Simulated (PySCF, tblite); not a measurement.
# C₆H₁₄OSi: protonation, NMR shifts, electronic excitations, part 4 of 4

tblite 0.8.0 and PySCF 2.14.0. Atoms count from 0. Earlier steps stand in the parts before.

## Step 21: Electronic excitations (C6H15OSi+, CC(C)=[O+][Si](C)(C)C): TDDFT PBE0/def2-SVPD

Job settings and geometry (Å):

```
{"job": {"kind": "uv", "xc": "PBE0", "basis": "def2-SVPD", "nstates": 6, "ntriplets": 0}, "charge": 1, "multiplicity": 1}
C      2.477766     0.040809    -1.769243
C      1.599746    -0.157431    -0.601320
C      2.113887    -0.831371     0.612386
O      0.420459     0.245651    -0.684048
Si    -1.075286     0.322974     0.378941
C     -0.628902     1.576130     1.670589
C     -1.328913    -1.410642     0.990523
C     -2.322090     0.892683    -0.856559
H      1.912809     0.367402    -2.649640
H      3.055302    -0.873870    -1.976030
H      1.652957    -0.441736     1.529302
H      1.841079    -1.900115     0.530294
H      3.207934    -0.777685     0.674608
H     -0.346770     2.538680     1.217440
H      0.175000     1.251832     2.347478
H     -1.521562     1.757155     2.292715
H     -0.609579    -1.715834     1.764023
H     -2.333389    -1.466641     1.442979
H     -1.309121    -2.142354     0.168007
H     -2.025601     1.847067    -1.317019
H     -3.291626     1.047512    -0.356104
H     -2.471841     0.149801    -1.654451
H      3.222806     0.812496    -1.501199
```

Method: TDDFT PBE0/def2-SVPD, vertical, gas phase, core orbitals frozen in the response.

Standard output:

```text
coarse grid: 18528 points
cycle   1  E = -601.2120272648  dE =  7.781e-01  |g| = 7.346e-01  |ddm| = 7.670e+00
cycle   2  E = -601.0793611470  dE =  1.327e-01  |g| = 1.118e+00  |ddm| = 2.453e+00
cycle   3  E = -601.3219761809  dE = -2.426e-01  |g| = 2.165e-01  |ddm| = 1.574e+00
cycle   4  E = -601.3320579414  dE = -1.008e-02  |g| = 3.371e-02  |ddm| = 3.373e-01
cycle   5  E = -601.3322793112  dE = -2.214e-04  |g| = 1.211e-02  |ddm| = 6.234e-02
cycle   6  E = -601.3323165602  dE = -3.725e-05  |g| = 1.605e-03  |ddm| = 2.464e-02
cycle   7  E = -601.3323171349  dE = -5.747e-07  |g| = 3.219e-04  |ddm| = 4.069e-03
final grid: 170968 points
cycle   8  E = -601.4183814415  dE = -4.413e-05  |g| = 1.245e-02  |ddm| = 1.914e-01
cycle   9  E = -601.4183378202  dE =  4.362e-05  |g| = 1.950e-02  |ddm| = 4.449e-02
cycle  10  E = -601.4184142596  dE = -7.644e-05  |g| = 2.954e-03  |ddm| = 2.564e-02
cycle  11  E = -601.4184161212  dE = -1.862e-06  |g| = 1.146e-04  |ddm| = 3.706e-03
cycle  12  E = -601.4184161236  dE = -2.413e-09  |g| = 7.891e-05  |ddm| = 5.238e-04
cycle  13  E = -601.4184161253  dE = -1.703e-09  |g| = 1.449e-05  |ddm| = 1.705e-04
cycle  14  E = -601.4184161254  dE = -5.343e-11  |g| = 3.144e-06  |ddm| = 3.941e-05
converged SCF energy = -601.4184161254

Static polarisability (au): isotropic 96.373, principal 86.235 94.081 108.803

Singlet excitations
state   eV       nm        f      main configurations
  1   4.9756    249.2   0.00216   H->L 0.73, H-2->L 0.24
  2   5.4230    228.6   0.04498   H-1->L 0.99
  3   5.6893    217.9   0.00120   H-2->L 0.71, H->L 0.26
  4   7.2251    171.6   0.00101   H-3->L 0.97
  5   7.2681    170.6   0.00315   H-8->L 0.69, H-9->L 0.22
  6   7.3675    168.3   0.00073   H-4->L 0.91
```

Wall time 2 min (1 thread of Arm Neoverse N1, shared host); peak memory 1.3 GiB.

The orbitals next to the gap, with their largest atomic shares:

| orbital | eV | atoms |
| --- | --- | --- |
| HOMO−3 | -14.75 | C7 27 %, C5 14 %, C6 13 % |
| HOMO−2 | -14.04 | O3 36 %, C1 10 %, C0 10 % |
| HOMO−1 | -12.98 | C5 27 %, C6 24 %, Si4 20 % |
| HOMO | -12.86 | C7 31 %, Si4 20 %, C6 12 % |
| LUMO | -6.56 | C1 45 %, O3 25 %, C2 7 % |
| LUMO+1 | -3.40 | C2 13 %, C1 11 %, C0 11 % |
| LUMO+2 | -2.99 | Si4 26 %, C6 11 %, C5 10 % |

With each of the 6 states as a Gaussian band of 0.4 eV half-width at 1/e, the curve within the window shown has maxima at 229 nm (ε 1,900), 171 nm (ε 200) L/(mol cm). Beyond the last state computed it falls off for lack of states. The curve at chosen wavelengths:

nm, ε (L/mol/cm) and a bar:
```
      162         76 #
      167        166 ###
      172        193 ###
      177        131 ##
      181         69 #
      186         22 
      191          7 
      196         14 
      201         63 #
      206        210 ###
      210        444 #######
      215        889 ##############
      220       1398 ######################
      225       1776 ############################
      230       1871 ##############################
      235       1676 ###########################
      239       1388 ######################
      244        987 ################
      249        640 ##########
      254        387 ######
      259        223 ###
      264        125 ##
      268         78 #
      273         43 #
      278         23 
      283         12
```

Further results of this job:

| property | computed |
| --- | --- |
| polarisability (Å³) | 14.28 |
| HOMO–LUMO gap (eV) | 6.30 |
| −ε(HOMO) (eV) | 12.86 |

## Step 22: NMR shifts (C6H15OSi+, C=C(C)[OH+][Si](C)(C)C): GIAO PBE0/pcSseg-1

Job settings and geometry (Å):

```
{"job": {"kind": "nmr", "xc": "PBE0", "basis": "pcSseg-1", "pop": false}, "charge": 1, "multiplicity": 1}
C      2.477995     0.322536    -1.464984
C      1.690957    -0.359898    -0.645394
C      2.034383    -1.229303     0.502721
O      0.271016    -0.313333    -0.885946
Si    -1.099325     0.212156     0.303916
C     -0.341817     1.628305     1.217341
C     -1.464084    -1.320115     1.267461
C     -2.381148     0.667392    -0.951909
H      2.091992     0.937397    -2.282009
H      3.559869     0.268234    -1.338192
H      1.632600    -0.836788     1.450315
H      1.640469    -2.247119     0.358206
H      3.125008    -1.285030     0.603432
H     -0.009873     2.422489     0.531672
H      0.507911     1.328165     1.847870
H     -1.104766     2.063557     1.884407
H     -0.665537    -1.588451     1.973229
H     -2.380986    -1.149972     1.856627
H     -1.655230    -2.175696     0.602030
H     -2.064967     1.497883    -1.602373
H     -3.283247     1.009687    -0.417251
H     -2.687025    -0.189023    -1.573085
H      0.081335    -0.131071    -1.820993
```

With the program's defaults for keys left out, this is: GIAO PBE0/pcSseg-1 NMR shielding, non-relativistic, gas phase.

Standard output:

```text
coarse grid: 18528 points
cycle   1  E = -601.4678301148  dE =  8.236e-01  |g| = 6.482e-01  |ddm| = 4.086e+00
cycle   2  E = -601.4451670713  dE =  2.266e-02  |g| = 7.211e-01  |ddm| = 1.034e+00
cycle   3  E = -601.5616771898  dE = -1.165e-01  |g| = 1.217e-01  |ddm| = 5.539e-01
cycle   4  E = -601.5649927153  dE = -3.316e-03  |g| = 4.181e-02  |ddm| = 1.204e-01
cycle   5  E = -601.5653922634  dE = -3.995e-04  |g| = 1.152e-02  |ddm| = 3.622e-02
cycle   6  E = -601.5654175200  dE = -2.526e-05  |g| = 2.942e-03  |ddm| = 1.041e-02
cycle   7  E = -601.5654190361  dE = -1.516e-06  |g| = 6.138e-04  |ddm| = 2.163e-03
final grid: 170968 points
cycle   8  E = -601.6221873536  dE = -4.481e-05  |g| = 1.246e-02  |ddm| = 3.583e-02
cycle   9  E = -601.6221659245  dE =  2.143e-05  |g| = 1.658e-02  |ddm| = 1.847e-02
cycle  10  E = -601.6222203191  dE = -5.439e-05  |g| = 1.823e-03  |ddm| = 1.057e-02
cycle  11  E = -601.6222209791  dE = -6.599e-07  |g| = 2.447e-04  |ddm| = 1.408e-03
cycle  12  E = -601.6222209847  dE = -5.602e-09  |g| = 1.793e-04  |ddm| = 3.128e-04
cycle  13  E = -601.6222209926  dE = -7.963e-09  |g| = 2.955e-05  |ddm| = 1.484e-04
cycle  14  E = -601.6222209928  dE = -1.910e-10  |g| = 5.917e-06  |ddm| = 2.805e-05
converged SCF energy = -601.6222209928

GIAO shielding tensors (ppm)
atom      isotropic    diamagn.    paramagn.     s11        s22        s33       span
  0 C       72.755     254.886    -182.131    -30.656     98.757    150.163    180.820
  1 C       24.261     258.997    -234.736    -81.705     72.643     81.844    163.549
  2 C      164.215     247.472     -83.257    153.153    156.549    182.944     29.791
  3 O      214.147     407.761    -193.614    163.209    202.787    276.445    113.236
  4 Si     245.930     884.879    -638.949    202.586    239.387    295.816     93.230
  5 C      185.042     259.403     -74.361    178.230    184.188    192.709     14.479
  6 C      182.561     258.385     -75.824    172.996    183.835    190.852     17.856
  7 C      184.908     258.923     -74.015    173.881    185.166    195.677     21.796
  8 H       25.947      31.592      -5.646     22.217     24.445     31.178      8.961
  9 H       25.671      28.366      -2.695     23.260     23.826     29.926      6.667
 10 H       29.208      31.692      -2.484     24.914     29.741     32.968      8.054
 11 H       28.972      29.067      -0.095     25.153     27.352     34.411      9.258
 12 H       28.756      27.502       1.253     24.237     26.638     35.392     11.156
 13 H       30.369      32.756      -2.387     26.294     27.701     37.111     10.817
 14 H       30.307      33.121      -2.814     25.555     28.830     36.535     10.980
 15 H       30.342      29.512       0.831     25.981     26.894     38.152     12.171
 16 H       30.232      32.414      -2.183     25.494     28.877     36.324     10.830
 17 H       30.350      28.853       1.497     25.832     27.109     38.109     12.277
 18 H       30.204      31.395      -1.191     26.359     27.395     36.858     10.500
 19 H       30.558      32.135      -1.578     26.034     28.100     37.539     11.505
 20 H       30.220      28.593       1.627     25.700     26.937     38.021     12.321
 21 H       30.372      31.247      -0.874     26.059     27.758     37.299     11.240
 22 H       26.237      37.957     -11.720     17.326     25.144     36.242     18.916
```

Wall time 77 s (1 thread of Arm Neoverse N1, shared host); peak memory 1.5 GiB.

The references, computed at this level on geometries of the same kind, shield at (ppm): ¹H TMS 31.27, ¹³C TMS 184.4, ²⁹Si TMS 352.0, ¹⁷O H2O 334.6. Their shielding less the atom's gives the shift. The references are single molecules in the gas phase, so shifts against H2O, NH3, PH3, H3PO4 or CFCl3 are not on the usual liquid scales and can be off by tens of ppm. Atoms listed in one row are averaged.

| atoms | environment | σ (ppm) | δ (ppm) |
| --- | --- | --- | --- |
| C1 | carbon bonded to 2 C, O | 24.3 | 160.1 |
| C0 | carbon bonded to C, 2 H | 72.8 | 111.7 |
| C2 | carbon bonded to C, 3 H | 164.2 | 20.2 |
| C5, C6, C7 | carbon bonded to Si, 3 H | 184.2 | 0.2 |
| H9 | hydrogen on a carbon bonded to C | 25.67 | 5.60 |
| H8 | hydrogen on a carbon bonded to C | 25.95 | 5.32 |
| H22 | hydrogen on an oxygen bonded to C, Si | 26.24 | 5.03 |
| H10, H11, H12 | hydrogen on a carbon bonded to C | 28.98 | 2.29 |
| H13, H14, H15, H16, H17 and 4 more | hydrogen on a carbon bonded to Si | 30.33 | 0.94 |
| O3 | oxygen bonded to C, Si, H | 214.1 | 120.4 |
| Si4 | silicon bonded to 3 C, O | 245.9 | 106.1 |

## Step 23: Electronic excitations (C6H15OSi+, C=C(C)[OH+][Si](C)(C)C): TDDFT PBE0/def2-SVPD

The job, as its differences from that of step 22:

```diff
@@ -1,2 +1,2 @@
-{"job": {"kind": "nmr", "xc": "PBE0", "basis": "pcSseg-1", "pop": false}, "charge": 1, "multiplicity": 1}
+{"job": {"kind": "uv", "xc": "PBE0", "basis": "def2-SVPD", "nstates": 6, "ntriplets": 0}, "charge": 1, "multiplicity": 1}
 C      2.477995     0.322536    -1.464984
```

Method: TDDFT PBE0/def2-SVPD, vertical, gas phase, core orbitals frozen in the response.

Standard output:

```text
coarse grid: 18528 points
cycle   1  E = -601.1976448135  dE =  7.542e-01  |g| = 6.175e-01  |ddm| = 7.314e+00
cycle   2  E = -601.1762761487  dE =  2.137e-02  |g| = 6.837e-01  |ddm| = 1.953e+00
cycle   3  E = -601.2864012132  dE = -1.101e-01  |g| = 1.227e-01  |ddm| = 9.689e-01
cycle   4  E = -601.2898669554  dE = -3.466e-03  |g| = 4.107e-02  |ddm| = 2.200e-01
cycle   5  E = -601.2902590555  dE = -3.921e-04  |g| = 1.123e-02  |ddm| = 7.221e-02
cycle   6  E = -601.2902844370  dE = -2.538e-05  |g| = 2.807e-03  |ddm| = 2.013e-02
cycle   7  E = -601.2902859399  dE = -1.503e-06  |g| = 5.705e-04  |ddm| = 4.663e-03
final grid: 170968 points
cycle   8  E = -601.3764633734  dE = -6.070e-05  |g| = 1.181e-02  |ddm| = 1.923e-01
cycle   9  E = -601.3764435207  dE =  1.985e-05  |g| = 1.564e-02  |ddm| = 3.837e-02
cycle  10  E = -601.3764947328  dE = -5.121e-05  |g| = 1.796e-03  |ddm| = 1.946e-02
cycle  11  E = -601.3764954109  dE = -6.782e-07  |g| = 2.576e-04  |ddm| = 2.535e-03
cycle  12  E = -601.3764954173  dE = -6.399e-09  |g| = 1.993e-04  |ddm| = 7.502e-04
cycle  13  E = -601.3764954274  dE = -1.006e-08  |g| = 2.557e-05  |ddm| = 3.027e-04
cycle  14  E = -601.3764954276  dE = -1.683e-10  |g| = 5.651e-06  |ddm| = 6.123e-05
converged SCF energy = -601.3764954276

Static polarisability (au): isotropic 96.908, principal 83.984 97.963 108.776

Singlet excitations
state   eV       nm        f      main configurations
  1   6.4796    191.3   0.01227   H->L 0.55, H->L+1 0.44
  2   7.3232    169.3   0.29016   H->L+1 0.46, H->L 0.34, H->L+2 0.12
  3   7.4871    165.6   0.05027   H->L+2 0.80
  4   7.8566    157.8   0.00061   H-1->L 0.58, H-1->L+1 0.32
  5   7.9722    155.5   0.00104   H-2->L 0.54, H-2->L+1 0.40
  6   8.0654    153.7   0.00822   H-1->L+1 0.47, H-1->L 0.39
```

Run time: 2.2 min. Hardware: 1 thread of Arm Neoverse N1, shared host; peak memory 1.3 GiB.

Frontier orbitals and where they lie:

| orbital | eV | atoms |
| --- | --- | --- |
| HOMO−3 | -15.00 | C2 22 %, C6 18 %, C0 8 % |
| HOMO−2 | -13.44 | C7 33 %, Si4 21 %, C5 13 % |
| HOMO−1 | -13.29 | C6 28 %, C5 23 %, Si4 21 % |
| HOMO | -11.97 | C0 37 %, C1 32 %, O3 10 % |
| LUMO | -4.36 | C1 24 %, C0 22 %, O3 15 % |
| LUMO+1 | -4.04 | C0 16 %, O3 15 %, Si4 14 % |
| LUMO+2 | -3.49 | Si4 24 %, C7 10 %, C5 10 % |

With each of the 6 states as a Gaussian band of 0.4 eV half-width at 1/e, the curve within the window shown has maxima at 169 nm (ε 14,000) L/(mol cm). Beyond the last state computed it falls off for lack of states. The curve at chosen wavelengths:

```
 nm  ε (L/mol/cm)
148           240
150           405
153           884
155          1550
158          3512
160          5585
163          9371
165         11665
168         13484
170         13232
173         10972
175          8790
178          5557
180          3827
183          2079
185          1404
188           874
190           703
193           556
195           481
198           372
200           301
203           204
205           150
208            89
210            60
```

Ground-state properties from the same run:

| property | computed |
| --- | --- |
| polarisability (Å³) | 14.36 |
| HOMO–LUMO gap (eV) | 7.61 |
| −ε(HOMO) (eV) | 11.97 |

## Step 24: Spectra of the species

Job settings and geometry (Å):

```
{"job": {"kind": "pa", "geom": {"xc": "PBE0", "basis": "def2-SVP", "d3": "d3bj", "grid": 1}, "level": {"xc": "wB97X", "basis": "def2-TZVP", "d3": "d3bj", "solvents": ["water"]}, "spectra": true}, "charge": 0, "multiplicity": 1}
C      2.491623     0.266073    -1.585388
C      1.631646    -0.281509    -0.717566
C      2.046841    -1.149051     0.430681
O      0.299116    -0.104505    -0.877786
Si    -0.948996     0.216637     0.214969
C     -0.434813     1.620793     1.344520
C     -1.379499    -1.317502     1.204738
C     -2.382694     0.700972    -0.877153
H      2.127170     0.881496    -2.409712
H      3.563297     0.090605    -1.489534
H      1.745572    -0.705757     1.394849
H      1.560355    -2.135602     0.362224
H      3.134629    -1.292783     0.448637
H     -0.152408     2.507979     0.756480
H      0.426319     1.345740     1.973338
H     -1.261197     1.904841     2.015788
H     -0.585570    -1.600659     1.911923
H     -2.300861    -1.147519     1.785472
H     -1.559380    -2.172073     0.533462
H     -2.131581     1.588948    -1.477299
H     -3.276239     0.933226    -0.276226
H     -2.639039    -0.114746    -1.570772
```

Standard output:

```text
nmr C=C(C)O[Si](C)(C)C +0: GIAO PBE0/pcSseg-1 NMR shielding, non-relativistic, gas phase
uv C=C(C)O[Si](C)(C)C +0: TDDFT PBE0/def2-SVPD, vertical, gas phase, core orbitals frozen in the response
nmr CC(C)=[O+][Si](C)(C)C +1: GIAO PBE0/pcSseg-1 NMR shielding, non-relativistic, gas phase
uv CC(C)=[O+][Si](C)(C)C +1: TDDFT PBE0/def2-SVPD, vertical, gas phase, core orbitals frozen in the response
nmr C=C(C)[OH+][Si](C)(C)C +1: GIAO PBE0/pcSseg-1 NMR shielding, non-relativistic, gas phase
uv C=C(C)[OH+][Si](C)(C)C +1: TDDFT PBE0/def2-SVPD, vertical, gas phase, core orbitals frozen in the response
```

Wall time 9.9 min (1 thread of Arm Neoverse N1, shared host); peak memory 1.3 GiB.

This step only lists the spectra that were run on the species above.

## Step 25: Results

The summary covers parts 1 to 4.

```
                                                               quantity                        value
                              strongest single infrared mode (GFN2-xTB)        1266 cm⁻¹, 362 km/mol
                                           zero-point energy (GFN2-xTB)               115.7 kcal/mol
                                                            point group                           C1
                                   rotational constants (main isotopes)         2.37, 1.12, 1.01 GHz
                     proton affinity (−ΔH), C0 (wB97X-D3(BJ)/def2-TZVP)                 959.1 kJ/mol
                     proton affinity (−ΔH), O3 (wB97X-D3(BJ)/def2-TZVP)                 848.9 kJ/mol
¹³C shifts against TMS (PBE0/pcSseg-1, means over atoms taken as alike)   162.5, 98.4, 24.9, 0.9 ppm
 ¹H shifts against TMS (PBE0/pcSseg-1, means over atoms taken as alike)   4.51, 4.26, 1.74, 0.15 ppm
                                 ¹⁷O shifts against H2O (PBE0/pcSseg-1)                    147.6 ppm
                                ²⁹Si shifts against TMS (PBE0/pcSseg-1)                     21.5 ppm
                                        lowest singlet (PBE0/def2-SVPD)  5.89 eV (210 nm), f = 0.000
                               brightest single state of those computed  state 2, 6.54 eV, f = 0.276
```

**Reading.** No mode is imaginary among the 60: a minimum at this level. The strongest single mode, at 1266 cm⁻¹, moves mainly C1. Unscaled tight-binding wavenumbers are off by several per cent, some by more. Its intensities can rank the bands wrongly. Over 8 steps the energy fell by 0.155 eV; of the close pairs, O3–Si4 changed most, 1.636 to 1.690 Å (PBE0/def2-SVP). At wB97X-D3(BJ)/def2-TZVP the proton affinity (−ΔH) runs from 848.9 kJ/mol (O3) to 959.1 kJ/mol (C0). C1 (alkene carbon bearing oxygen) lies farthest downfield among carbon, at 162.5 ppm; an sp2 carbon further deshielded by the attached heteroatom. At PBE0/pcSseg-1: The widest tensor belongs to C1: span 196 ppm, with a paramagnetic part of -231 ppm. The first singlet state (HOMO→LUMO 0.93) lies at 5.89 eV and is dark; of the 6 states computed, the strongest absorption comes from state 2 at 6.54 eV. States above −ε(HOMO) lie where TDDFT describes them poorly and they hang on the basis; the brightest is among them.
